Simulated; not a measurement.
This script makes vertical energies of changing the electron count of CH₆GeO₂Si, SMILES O=C[SiH2][O][GeH3] with the DFT code, driven from Python.

`ip_ch6geo2si.py`
```python
import dft as az


def total_energy(molecule, charge=0, unpaired=0):
    calc = (
        molecule.calculation()
        .basis(gaussian="def2-SVPD")
        .functional("r2scan")
    )
    if charge:
        calc = calc.charge(charge)
    if unpaired:
        calc = calc.spin("collinear", total=unpaired)
    report = calc.run(threads=1, backend="cpu").report
    if report["published_state_doubts"]:
        print("  doubts:", report["published_state_doubts"])
    return report["free_energy_ev"]

system = (
    az.Crystal.molecule()
    .atom("O", [-3.0163, 0.4714, 0.6202])
    .atom("C", [-2.3185, -0.5254, 0.5396])
    .atom("Si", [-0.6302, -0.4113, -0.1869])
    .atom("O", [0.3132, 0.6832, 0.7442])
    .atom("Ge", [1.9191, 0.7206, -0.0492])
    .atom("H", [-2.692, -1.4791, 0.8954])
    .atom("H", [-0.015, -1.7481, -0.1711])
    .atom("H", [-0.7412, 0.0692, -1.5735])
    .atom("H", [2.8471, 1.6889, 0.7274])
    .atom("H", [2.5529, -0.695, -0.0369])
    .atom("H", [1.7808, 1.2256, -1.5091])
)

parent = total_energy(system, 0, 0)
cation = total_energy(system, 1, 1)
print(f"E(N)   = {parent:.5f} eV")
print(f"E(N-1) = {cation:.5f} eV  (1 unpaired)")
print(f"vertical ionisation energy {cation - parent:.3f} eV")
anion = total_energy(system, -1, 1)
print(f"E(N+1) = {anion:.5f} eV  (1 unpaired)")
print(f"vertical electron affinity {parent - anion:.3f} eV" + ("" if anion < parent else " (unbound in this basis)"))
print(f"fundamental gap IP - EA = {cation + anion - 2 * parent:.3f} eV")
```

What does it cost to change the electron count at this fixed geometry?

At this unrelaxed geometry removing an electron costs 9.38 eV and adding one releases 0.54 eV.

What the script printed:

```console
$ python ip_ch6geo2si.py
E(N)   = -69607.96118 eV
E(N-1) = -69598.57676 eV  (1 unpaired)
vertical ionisation energy 9.384 eV
E(N+1) = -69608.50244 eV  (1 unpaired)
vertical electron affinity 0.541 eV
fundamental gap IP - EA = 8.843 eV
```

Caveats:
- The settings weren't tested for convergence.
- The geometry is a force-field or estimated start, not a minimum of this method, and the basis set is short of its limit. All parts are taken at fixed geometry, without zero-point energy. At an unrelaxed start these energies can be a whole eV from those at the minimum, and a small affinity can change sign.
- Timing: 100 s on 1 thread of Intel(R) Xeon(R) Platinum 8375C CPU @ 2.90GHz (Ice Lake), with other jobs on the host, peak memory 0.7 GiB.

(Lines on the test bed's own set-up are left out of the output.)
